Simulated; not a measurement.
# Na2TePtSe4: one candidate of a structure search, part 4 of 4

Aim: relax a trial structure of Na2TePtSe4 and see where it ends.

DFT PBE, scalar-relativistic, plane waves, PAW. The steps go on from the part before.

**8. Second relaxation, mesh chosen anew**

Input file input.yaml:

```yaml
crystal:
  lattice:
    - [4.1160270823, 0.0, 0.0]
    - [0.0, 4.1160270823, 0.0]
    - [0.0, 0.0, 11.9467381832]
  atoms:
    - { symbol: Na, position: [0.5, 0.5, 0.6423221019] }
    - { symbol: Na, position: [0.5, 0.5, 0.3576778981] }
    - { symbol: Te, position: [0.0, 0.0, 0.5] }
    - { symbol: Pt, position: [0.0, 0.0, 0.0] }
    - { symbol: Se, position: [0.0, 0.5, 0.8561090315] }
    - { symbol: Se, position: [0.5, 0.0, 0.8561090315] }
    - { symbol: Se, position: [0.0, 0.5, 0.1438909685] }
    - { symbol: Se, position: [0.5, 0.0, 0.1438909685] }
basis:
  ecutwfc: 420
kpoints:
  mp_grid: { grid: [10, 10, 4] }
hamiltonian:
  xc: pbe
scf:
  occupations: { method: gaussian, width: 0.1 }
output:
  forces: true
  stress: true
  eigenvalues: true
  write_density: true
  write_potential: true
  elf: true
  volumetric_format: npy
relax:
  adjacent_minimum: "off"
  f_tol: 0.01
  max_steps: 80
  cell: { stress_tol: 0.05 }
```

The run is started by

```console
$ dft run input.yaml --threads 1 --pin off --max-ram 2560MiB --backend cpu --events-out ev --progress --plain --runs-dir out
```

Standard output:

```text
Warning: RAYON_NUM_THREADS=1 ignored (pool sized by the plan → 1); use --threads N
Engine: dft, x86_64-unknown-linux-gnu
Pseudopotentials: kind: paw
Pseudopotential: Na, paw, valence charge 9, recommended cutoff 420 eV (normal), Na.paw
Pseudopotential: Te, paw, valence charge 16, recommended cutoff 420 eV (normal), Te.paw
Pseudopotential: Pt, paw, valence charge 18, recommended cutoff 420 eV (normal), Pt.paw
Pseudopotential: Se, paw, valence charge 16, recommended cutoff 420 eV (normal), Se.paw
Functional definition: PBE
  parameter kappa = 0.804
  parameter beta = 0.06672455060314922
  exchange = pbe_x(kappa = kappa, mu = beta*pi^2/3)
  correlation = pbe_c(beta = beta)
Crystal: 8 atoms, lattice volume = 202.398 Å³
Basis set: ecut = 420 eV, 3943 PW (Γ), exchange–correlation on 60×60×160 points (8 copies of the dense FFT grid, shifted against one another)
Bands: 70, of which v1, the nominal top of the filled ones, is band 58 counted from 1 (57 counted from 0)
Symmetry: 16 space group operations
Space group: P4/mmm (ITA 123), of the structure as read, at distance tolerance 5.9e-5 Å
k-points: 63 of 400
Non-local potential: Na, projectors of the file, l = 0: 3, l = 1: 2, l = 2: 1
Non-local potential: Te, projectors of the file, l = 0: 2, l = 1: 2, l = 2: 2, l = 3: 2
Non-local potential: Pt, projectors of the file, l = 0: 3, l = 1: 2, l = 2: 2, l = 3: 1
Non-local potential: Se, projectors of the file, l = 0: 2, l = 1: 2, l = 2: 3, l = 3: 1
PAW form: soft (Blöchl's): semilocal exchange-correlation on the pseudo side does not see the compensation charge
PAW one-centre angular grid: Na, 110 points (default); XC on 64 Gauss nodes
PAW one-centre angular grid: Te, 590 points (default); XC on 64 Gauss nodes
PAW one-centre angular grid: Pt, 590 points (default); XC on 64 Gauss nodes
PAW one-centre angular grid: Se, 590 points (default); XC on 64 Gauss nodes
Initial density: superposition of atomic densities (neutral atoms: chi_scale 0, normalization atom), corrected by the library's trained network
Initial wavefunctions: pseudopotential atomic-orbital guess
Functional: x = pbe(κ = 0.804, μ = 0.2195149727645171), c = pbe(β = 0.06672455060314922)
SCF iter   1: F=—  HF=-44353.818555 eV  |F-HF|=—  |Δ(HF+E_count)|=         —  Δρ=7.36e-3  dr2=1.08e0  ethr=1.77e-3  ⟨swp⟩=6.4  Hψ=15991  notcnv=0  defer=72
preconditioner: auto → LDOS  [metal: Δε(μ)=0.004 eV  Ē_g=9.184 eV  σ=0.100 eV  W_gap=0.02  n_scr=56 (ndim 8)  ℏωp=16.9 eV  f_vac=0.101  D(μ)=8.27/eV (n_scr^D=74)  β→1.0]
SCF iter   2: F=—  HF=-44353.783186 eV  |F-HF|=—  |Δ(HF+E_count)|=   3.54e-2  Δρ=1.71e-3  dr2=2.55e-2  ethr=9.35e-4  ⟨swp⟩=1.2  Hψ=5131  notcnv=0  defer=183
SCF iter   3: F=—  HF=-44353.782552 eV  |F-HF|=—  |Δ(HF+E_count)|=   6.33e-4  Δρ=7.88e-4  dr2=2.43e-3  ethr=2.20e-5  ⟨swp⟩=1.3  Hψ=4107  notcnv=0  defer=183
SCF iter   4: F=—  HF=-44353.782509 eV  |F-HF|=—  |Δ(HF+E_count)|=   4.38e-5  Δρ=4.24e-4  dr2=1.05e-3  ethr=2.10e-6  ⟨swp⟩=2.0  Hψ=5067  notcnv=0  defer=183
SCF iter   5: F=—  HF=-44353.782396 eV  |F-HF|=—  |Δ(HF+E_count)|=   1.12e-4  Δρ=1.66e-4  dr2=9.30e-5  ethr=9.06e-7  ⟨swp⟩=2.0  Hψ=4964  notcnv=0  defer=183
SCF iter   6: F=—  HF=-44353.782350 eV  |F-HF|=—  |Δ(HF+E_count)|=   4.60e-5  Δρ=4.29e-5  dr2=6.96e-6  ethr=8.02e-8  ⟨swp⟩=2.0  Hψ=4948  notcnv=0  defer=183
SCF iter   7: F=—  HF=-44353.782351 eV  |F-HF|=—  |Δ(HF+E_count)|=   3.15e-7  Δρ=9.06e-6  dr2=2.56e-7  ethr=6.00e-9  ⟨swp⟩=2.0  Hψ=5088  notcnv=0  defer=183
SCF iter   8: F=-44353.782351 eV  HF=-44353.782351 eV  |F-HF|=4.39e-8  |Δ(HF+E_count)|=   1.44e-8  Δρ=3.03e-6  dr2=5.44e-8  ethr=8.62e-11  ⟨swp⟩=14.0  Hψ=32543  notcnv=0
SCF 1 converged in 8 iterations: F = -44353.782351 eV  dr2 = 5.44e-8
relax step   1: F+E_penalty+E_count = -44353.78235056 eV  Δ(F+E_penalty+E_count) = +0.000e0 eV  max|allowed force component| = 2.014e-2 eV/Å  Δτ_max = 0.0000 Å  P = +0.045 GPa  Ω = 202.398 Å³  (8 SCF iters, dr2 threshold 1.00e-7 eV, accepted)
Crystal: 8 atoms, lattice volume = 202.575 Å³
Initial density: handed on by an earlier stage of this run
Initial wavefunctions: those handed on with the density
iter 1 solved again at ethr=2.51e-5 eV; its pass at ethr=3.10e-3 eV (dr2=2.91e-2 eV) is discarded
SCF iter   1: F=—  HF=-44353.783606 eV  |F-HF|=—  |Δ(HF+E_count)|=         —  Δρ=1.13e-3  dr2=2.92e-2  ethr=2.51e-5  ⟨swp⟩=1.8  Hψ=13494  notcnv=0
preconditioner: auto → LDOS  [metal: Δε(μ)=0.010 eV  Ē_g=9.220 eV  σ=0.100 eV  W_gap=0.06  n_scr=56 (ndim 8)  ℏωp=16.9 eV  f_vac=0.100  D(μ)=9.23/eV (n_scr^D=74)  β→1.0]
SCF iter   2: F=—  HF=-44353.782528 eV  |F-HF|=—  |Δ(HF+E_count)|=   1.08e-3  Δρ=2.95e-4  dr2=5.57e-4  ethr=2.51e-5  ⟨swp⟩=1.0  Hψ=4410  notcnv=0
SCF iter   3: F=—  HF=-44353.782540 eV  |F-HF|=—  |Δ(HF+E_count)|=   1.23e-5  Δρ=1.54e-4  dr2=1.65e-4  ethr=4.81e-7  ⟨swp⟩=2.0  Hψ=5430  notcnv=0
SCF iter   4: F=—  HF=-44353.782516 eV  |F-HF|=—  |Δ(HF+E_count)|=   2.44e-5  Δρ=8.04e-5  dr2=2.47e-5  ethr=1.42e-7  ⟨swp⟩=2.0  Hψ=5357  notcnv=0
SCF iter   5: F=—  HF=-44353.782474 eV  |F-HF|=—  |Δ(HF+E_count)|=   4.21e-5  Δρ=2.87e-5  dr2=4.48e-6  ethr=2.13e-8  ⟨swp⟩=2.0  Hψ=4608  notcnv=0
SCF iter   6: F=—  HF=-44353.782473 eV  |F-HF|=—  |Δ(HF+E_count)|=   5.18e-7  Δρ=5.56e-6  dr2=1.08e-7  ethr=3.86e-9  ⟨swp⟩=2.0  Hψ=4962  notcnv=0
SCF iter   7: F=—  HF=-44353.782473 eV  |F-HF|=—  |Δ(HF+E_count)|=   1.57e-8  Δρ=2.26e-6  dr2=3.07e-8  ethr=2.19e-11  ⟨swp⟩=9.1  Hψ=29314  notcnv=0
SCF iter   8: F=-44353.782473 eV  HF=-44353.782473 eV  |F-HF|=8.22e-10  |Δ(HF+E_count)|=   1.46e-9  Δρ=8.27e-7  dr2=2.18e-9  ethr=2.19e-11  ⟨swp⟩=7.0  Hψ=22914  notcnv=0
SCF 2 converged in 8 iterations: F = -44353.782473 eV  dr2 = 2.18e-9
relax step   2: F+E_penalty+E_count = -44353.78247332 eV  Δ(F+E_penalty+E_count) = -1.228e-4 eV  max|allowed force component| = 1.354e-2 eV/Å  Δτ_max = 0.0033 Å  P = -0.045 GPa  Ω = 202.575 Å³  energy of the carried Pulay correction = -1.642e-5 eV  (8 SCF iters, dr2 threshold 2.54e-8 eV, accepted)
Crystal: 8 atoms, lattice volume = 202.497 Å³
iter 1 solved again at ethr=9.26e-6 eV; its pass at ethr=3.10e-3 eV (dr2=1.07e-2 eV) is discarded
SCF iter   1: F=—  HF=-44353.783239 eV  |F-HF|=—  |Δ(HF+E_count)|=         —  Δρ=8.03e-4  dr2=1.07e-2  ethr=9.26e-6  ⟨swp⟩=1.8  Hψ=13661  notcnv=0
preconditioner: auto → LDOS  [metal: Δε(μ)=0.001 eV  Ē_g=9.220 eV  σ=0.100 eV  W_gap=0.01  n_scr=56 (ndim 8)  ℏωp=16.9 eV  f_vac=0.100  D(μ)=9.24/eV (n_scr^D=74)  β→1.0]
SCF iter   2: F=—  HF=-44353.782670 eV  |F-HF|=—  |Δ(HF+E_count)|=   5.70e-4  Δρ=1.53e-4  dr2=1.43e-4  ethr=9.26e-6  ⟨swp⟩=1.0  Hψ=4410  notcnv=0
SCF iter   3: F=—  HF=-44353.782664 eV  |F-HF|=—  |Δ(HF+E_count)|=   5.90e-6  Δρ=7.35e-5  dr2=2.78e-5  ethr=1.23e-7  ⟨swp⟩=2.0  Hψ=5556  notcnv=0
SCF iter   4: F=—  HF=-44353.782605 eV  |F-HF|=—  |Δ(HF+E_count)|=   5.85e-5  Δρ=3.12e-5  dr2=3.40e-6  ethr=2.39e-8  ⟨swp⟩=2.0  Hψ=5651  notcnv=0
SCF iter   5: F=—  HF=-44353.782611 eV  |F-HF|=—  |Δ(HF+E_count)|=   5.89e-6  Δρ=1.54e-5  dr2=9.98e-7  ethr=2.93e-9  ⟨swp⟩=2.0  Hψ=5297  notcnv=0
SCF iter   6: F=—  HF=-44353.782611 eV  |F-HF|=—  |Δ(HF+E_count)|=   7.04e-8  Δρ=5.78e-6  dr2=2.00e-7  ethr=8.61e-10  ⟨swp⟩=1.0  Hψ=4411  notcnv=0
SCF iter   7: F=-44353.782611 eV  HF=-44353.782611 eV  |F-HF|=6.27e-9  |Δ(HF+E_count)|=   1.97e-8  Δρ=1.43e-6  dr2=8.70e-9  ethr=9.88e-12  ⟨swp⟩=6.1  Hψ=26230  notcnv=0
SCF 3 converged in 7 iterations: F = -44353.782611 eV  dr2 = 8.70e-9
relax step   3: F+E_penalty+E_count = -44353.78261101 eV  Δ(F+E_penalty+E_count) = -1.377e-4 eV  max|allowed force component| = 2.067e-3 eV/Å  Δτ_max = 0.0070 Å  P = -0.002 GPa  Ω = 202.497 Å³  energy of the carried Pulay correction = -9.176e-6 eV  (7 SCF iters, dr2 threshold 1.15e-8 eV, accepted)
Initial wavefunctions: pseudopotential atomic-orbital guess (no wavefunctions were taken with the density)
iter 1 solved again at ethr=1.14e-7 eV; its pass at ethr=3.10e-3 eV (dr2=1.33e-4 eV) is discarded
SCF iter   1: F=—  HF=-44353.782665 eV  |F-HF|=—  |Δ(HF+E_count)|=         —  Δρ=2.36e-6  dr2=1.16e-8  ethr=1.14e-7  ⟨swp⟩=3.5  Hψ=26982  notcnv=0
eigensolver tolerance schedule: the retry pair's looser diagonalisation over-reported the residual by 11381.23 of it (diagonalisation noise at 0.72 of the residual, at the tolerance the schedule requests for it); recorded, not acted on — ethr = c·dr2/N_el stays at c = 1.0e-1
preconditioner: auto → LDOS  [metal: Δε(μ)=0.004 eV  Ē_g=9.218 eV  σ=0.100 eV  W_gap=0.02  n_scr=56 (ndim 8)  ℏωp=16.9 eV  f_vac=0.100  D(μ)=9.39/eV (n_scr^D=74)  β→1.0]
SCF iter   2: F=—  HF=-44353.782619 eV  |F-HF|=—  |Δ(HF+E_count)|=   4.60e-5  Δρ=8.00e-7  dr2=3.44e-9  ethr=1.00e-11  ⟨swp⟩=3.6  Hψ=10923  notcnv=0
SCF iter   3: F=—  HF=-44353.782619 eV  |F-HF|=—  |Δ(HF+E_count)|=  8.44e-10  Δρ=5.10e-7  dr2=1.06e-9  ethr=2.97e-12  ⟨swp⟩=2.4  Hψ=7189  notcnv=0
SCF iter   4: F=-44353.782619 eV  HF=-44353.782619 eV  |F-HF|=2.91e-11  |Δ(HF+E_count)|=  1.60e-10  Δρ=2.15e-7  dr2=7.66e-11  ethr=1.00e-12  ⟨swp⟩=6.2  Hψ=25761  notcnv=0
SCF 4 converged in 4 iterations: F = -44353.782619 eV  dr2 = 7.66e-11
relax step   4: F+E_penalty+E_count = -44353.78261885 eV  Δ(F+E_penalty+E_count) = -7.838e-6 eV  max|allowed force component| = 2.046e-3 eV/Å  Δτ_max = 0.0000 Å  P = -0.002 GPa  Ω = 202.497 Å³  stress off target by 2.01e-2 GPa  SCF on the basis re-selected at this cell (its energy is not comparable with the rows above)  (4 SCF iters)
basis re-selected at this cell: Δ(F+E_penalty+E_count) = -7.838e-6 eV, ΔP = -0.000 GPa vs the last step (what re-selecting the basis moved, of the pressure what is left beyond the Pulay correction that the steps carried, after the strain that the cell walked since its last selection, with what the two solves' SCF thresholds leave and, on support functions, any second-order correction that the steps lacked; it is no measure of the basis error at this ecutwfc). This SCF's stress stands 2.01e-2 GPa from its target on what of the cell is left free (relax.cell.stress_tol is 5.00e-2 GPa) and its largest allowed force component is 2.05e-3 eV/Å (relax.f_tol is 1.00e-2 eV/Å): within both
SCF converged after 4 iterations
Free energy (F): -44353.782619 eV
Harris-Foulkes:  -44353.782619 eV  (|F-HF|=2.91e-11)
Internal energy: -44353.735676 eV  (E = F + TS)
E sigma→0 (E₀):  -44353.759148 eV
Entropy (-TS):   -0.046942 eV (-5.868 meV/atom)
Fermi energy:    7.805977 eV
--- Per-component energies (eV) ---
  E_band       = -2626.680088
  E_kinetic    = 1527.435231
  E_local      = -21192.251915  (includes V_loc(G=0)·N_el)
  E_nonlocal   = -2256.835933
  E_hartree    = 10035.267311
  E_xc         = -878.083745
  E_vxc        = -896.123981  (∫ρ·V_xc dr)
  E_paw        = -22291.332263  (= ΣΔE_a)
  E_vpaw       = 120.563581  (= ΣTr[D̂ρ^β])
  E_aug_tail   = -0.002518  (compensation charges beyond the density's cutoff)
  E_ewald      = -9297.931846
  E_smearing   = -0.046942  (= −TS)
  E_closure    = -0.000000  (closes the sum)
  Σ components = -44353.782619   (vs F -44353.782619, Δ=0.00e0)
--- Forces (eV/Å), atoms counted from 1 ---
  atom   1  Na     0.00000000     0.00000000     0.00204622
  atom   2  Na     0.00000000     0.00000000    -0.00204622
  atom   3  Te     0.00000000     0.00000000     0.00000000
  atom   4  Pt    -0.00000000    -0.00000000     0.00000000
  atom   5  Se     0.00000000     0.00000000     0.00058889
  atom   6  Se     0.00000000     0.00000000     0.00058889
  atom   7  Se     0.00000000     0.00000000    -0.00058889
  atom   8  Se     0.00000000     0.00000000    -0.00058889
  max |Σ_I F_I| component: 1.04e-17 eV/Å
--- Stress (GPa, compression-positive) ---
        0.006350       0.000000       0.000000
        0.000000       0.006350       0.000000
        0.000000       0.000000      -0.020108
  P = ⅓ Tr σ = -0.0025 GPa (-0.025 kbar)
--- Band table (eV; the first three rows and the last of 63) ---
  k-point 0: bands = ["-91.0652", "-45.3931", "-45.2594", "-45.2594", "-44.1498", "-44.1487", "-40.6918", "-40.6910", "-40.6852", "-40.6852", "-40.6823", "-40.6822", "-40.6584", "-40.6584", "-40.6221", "-40.6221", "-40.6214", "-40.6214", "-40.5491", "-40.5491", "-40.5488", "-40.5488", "-40.5476", "-40.5465", "-40.5382", "-40.5372", "-27.9488", "-27.9445", "-27.8617", "-27.8617", "-27.8305", "-16.0883", "-16.0656", "-16.0587", "-16.0587", "-16.0561", "-16.0561", "-7.5568", "-6.9658", "-3.8909", "-3.3313", "-2.3268", "1.5334", "1.8142", "1.8142", "3.0894", "3.0894", "3.3827", "4.1137", "4.2999", "4.7100", "6.1757", "6.1757", "6.3575", "7.6791", "7.8573", "7.8573", "8.8340", "8.9234", "8.9234", "9.5849", "10.0017", "10.0017", "11.0627", "11.3959", "12.4131", "13.2145", "13.4136", "13.4136", "13.6905"]
  k-point 1: bands = ["-91.0652", "-45.3931", "-45.2594", "-45.2594", "-44.1498", "-44.1487", "-40.6918", "-40.6910", "-40.6852", "-40.6852", "-40.6823", "-40.6822", "-40.6584", "-40.6584", "-40.6221", "-40.6221", "-40.6214", "-40.6214", "-40.5491", "-40.5491", "-40.5488", "-40.5488", "-40.5476", "-40.5465", "-40.5382", "-40.5372", "-27.9488", "-27.9445", "-27.8617", "-27.8617", "-27.8305", "-16.0883", "-16.0656", "-16.0587", "-16.0587", "-16.0561", "-16.0561", "-7.5567", "-6.9660", "-3.8909", "-3.3313", "-2.3258", "1.5172", "1.8142", "1.8142", "3.0895", "3.0895", "3.3828", "4.2001", "4.3041", "4.7100", "6.1749", "6.1749", "6.1786", "7.6772", "7.8590", "7.8590", "8.8364", "8.9234", "8.9234", "9.9182", "10.0029", "10.0029", "10.9897", "11.3850", "12.3995", "13.1007", "13.2244", "13.3622", "13.3622"]
  k-point 2: bands = ["-91.0652", "-45.3931", "-45.2594", "-45.2594", "-44.1498", "-44.1487", "-40.6918", "-40.6910", "-40.6852", "-40.6852", "-40.6823", "-40.6822", "-40.6584", "-40.6584", "-40.6221", "-40.6221", "-40.6214", "-40.6214", "-40.5491", "-40.5491", "-40.5488", "-40.5488", "-40.5476", "-40.5465", "-40.5382", "-40.5372", "-27.9487", "-27.9445", "-27.8617", "-27.8617", "-27.8305", "-16.0883", "-16.0656", "-16.0587", "-16.0587", "-16.0561", "-16.0561", "-7.5566", "-6.9662", "-3.8908", "-3.3313", "-2.3247", "1.5014", "1.8142", "1.8142", "3.0896", "3.0896", "3.3829", "4.2730", "4.3335", "4.7100", "5.9992", "6.1741", "6.1741", "7.6753", "7.8607", "7.8607", "8.8389", "8.9234", "8.9234", "10.0042", "10.0042", "10.4348", "10.7558", "11.3569", "12.3316", "12.7509", "13.2344", "13.3153", "13.3153"]
  k-point 62: bands = ["-91.0651", "-45.3929", "-45.2607", "-45.2607", "-44.1495", "-44.1485", "-40.6871", "-40.6871", "-40.6870", "-40.6870", "-40.6719", "-40.6719", "-40.6719", "-40.6719", "-40.6248", "-40.6235", "-40.6197", "-40.6194", "-40.5517", "-40.5514", "-40.5467", "-40.5465", "-40.5422", "-40.5422", "-40.5413", "-40.5413", "-27.9499", "-27.9406", "-27.8623", "-27.8623", "-27.8291", "-16.0858", "-16.0651", "-16.0651", "-16.0640", "-16.0621", "-16.0621", "-5.4891", "-5.4891", "-5.3463", "-5.3463", "-1.5286", "-0.0564", "1.2963", "1.4658", "2.1368", "3.7003", "3.7003", "4.2369", "4.3137", "4.3137", "4.9232", "5.1413", "5.6821", "5.6821", "7.1361", "8.0772", "8.0772", "9.5458", "10.1127", "10.2950", "10.4796", "10.6734", "11.0199", "11.9774", "12.2855", "12.2855", "12.6117", "13.4326", "15.4108"]
--- Relaxed structure (3 steps of the walk, 3 accepted, 1 SCFs on fresh bases) ---
  F+E_penalty+E_count = -44353.78261885 eV   max|allowed force component| = 2.046e-3 eV/Å   (the final SCF, on the basis selected at the relaxed cell)
  cell:  # Å, volume = 202.4969 Å³
    - [4.1160917935185815, 8.438465169845718e-36, 0.0]
    - [0.0, 4.1160917935185815, 0.0]
    - [0.0, 0.0, 11.952212488713913]
  atoms:
    - { symbol: Na, position: [0.5, 0.5, 0.6431812320888993] }
    - { symbol: Na, position: [0.5, 0.5, 0.35681876791110073] }
    - { symbol: Te, position: [1.4936333828409136e-35, -4.5694329111767914e-37, 0.5] }
    - { symbol: Pt, position: [-2.610288550509742e-36, -1.2154691543730266e-35, 2.722589603604492e-20] }
    - { symbol: Se, position: [-1.211470900575747e-35, 0.5, 0.8559923850763383] }
    - { symbol: Se, position: [0.5, -4.56943291117679e-37, 0.8559923850763383] }
    - { symbol: Se, position: [-1.138359973996918e-35, 0.5, 0.14400761492366163] }
    - { symbol: Se, position: [0.5, -7.036926683212258e-36, 0.14400761492366163] }
```

Run time: 2.6 min. Hardware: 1 thread of Intel Xeon at 2.80GHz (Skylake/Cascade Lake), shared host; peak memory 0.96 GiB.

Relaxation path:

```
step  E - E(step 1) (eV/cell)  largest force component (eV/Å)  pressure (GPa)  volume (Å³)
   1                   0.0000                          0.0201            0.04       202.40
   2                  -0.0001                          0.0135           -0.04       202.58
   3                  -0.0003                          0.0021            0.00       202.50
   4                  -0.0003                          0.0020            0.00       202.50
```

Step 1 is the start. Step 4 repeats the geometry before it on a plane-wave basis chosen anew for that cell, so its energy need not be comparable with the rows above.

|  | before | after | change |
| --- | --- | --- | --- |
| a (Å) | 4.116 | 4.116 | 0.0 % |
| b (Å) | 4.116 | 4.116 | 0.0 % |
| c (Å) | 11.947 | 11.952 | 0.0 % |
| volume (Å³/atom) | 25.30 | 25.31 | 0.0 % |
| shortest distance (Å) | 2.682 | 2.683 | +0.1 % |
| space group (0.01 Å) | P4/mmm | P4/mmm | same |

Forces and stress were held to the start's 16 operations: a distortion of lower symmetry was not tested.

Density in a lattice plane of the grid's cell (edges 4.12 and 11.95 Å, at 1.000 of the third edge), which holds Te and Pt and Se.

Ten even steps from '0' (0.02 e/Å³) to '9' (39.53 e/Å³):
```
10000000
00001000
00019100
00000000
00000000
00000000
00000000
00000000
10000000
41000001
10000000
00000000
00000000
00000000
00000000
00000000
00019100
00001000
10000000
31000001
```
Columns run along the first of these edges and rows up along the second, over one cell in 8 and 20 even steps from the bottom left corner. Atoms in the plane (fractional): Te at (0.00, 0.50), Pt at (1.00, 0.00), Se at (0.50, 0.86), Se at (0.50, 0.14).

ELF in the same plane.

Ten even steps from '0' (0.02) to '9' (0.82):
```
85367635
32698962
01761671
01699961
00389830
00012100
76200026
89841489
25751575
41661661
25751575
89841489
76200026
00012100
00389830
01699961
01761671
32698962
85367635
77311137
```
Columns run along the first of these edges and rows up along the second, over one cell in 8 and 20 even steps from the bottom left corner. Atoms in the plane (fractional): Te at (0.00, 0.50), Pt at (1.00, 0.00), Se at (0.50, 0.86), Se at (0.50, 0.14).

Both are smooth fields of the valence electrons: close to the nuclei they are not physical.

Outside the cores ELF peaks at 0.86 beside Se, off the lines to its neighbours, 0.9 Å from Se; 0.80 in the shell around Se, 0.8 Å from Se; 0.78 beside Te, off the lines to its neighbours, 1.4 Å from Te.

**9. What came out**

This closing draws on all 4 parts. Changes of volume or cell count from the first structure of part 1.

| quantity | value |
| --- | --- |
| symmetry at the end (tolerance 0.05 Å) | space group P4/mmm (No. 123) |
| conventional cell | a = 4.116 Å, b = 4.116 Å, c = 11.952 Å, α = 90.00°, β = 90.00°, γ = 90.00° |
| volume | 25.31 Å³/atom |
| energy over the elements | -0.20 eV/atom |
| gap on the mesh | none (metal) |

In words: The space group P4/mmm (No. 123) is kept, and the volume per atom shrinks by 4.8 % from the first guess. It lies below the elements, which doesn't yet make it stable: competing phases were not computed in this session. No finished test with a distortion of lower symmetry is shown, so the end may be a saddle point. The runs treat Pt, Te without spin-orbit coupling. Other magnetic orders were not searched.
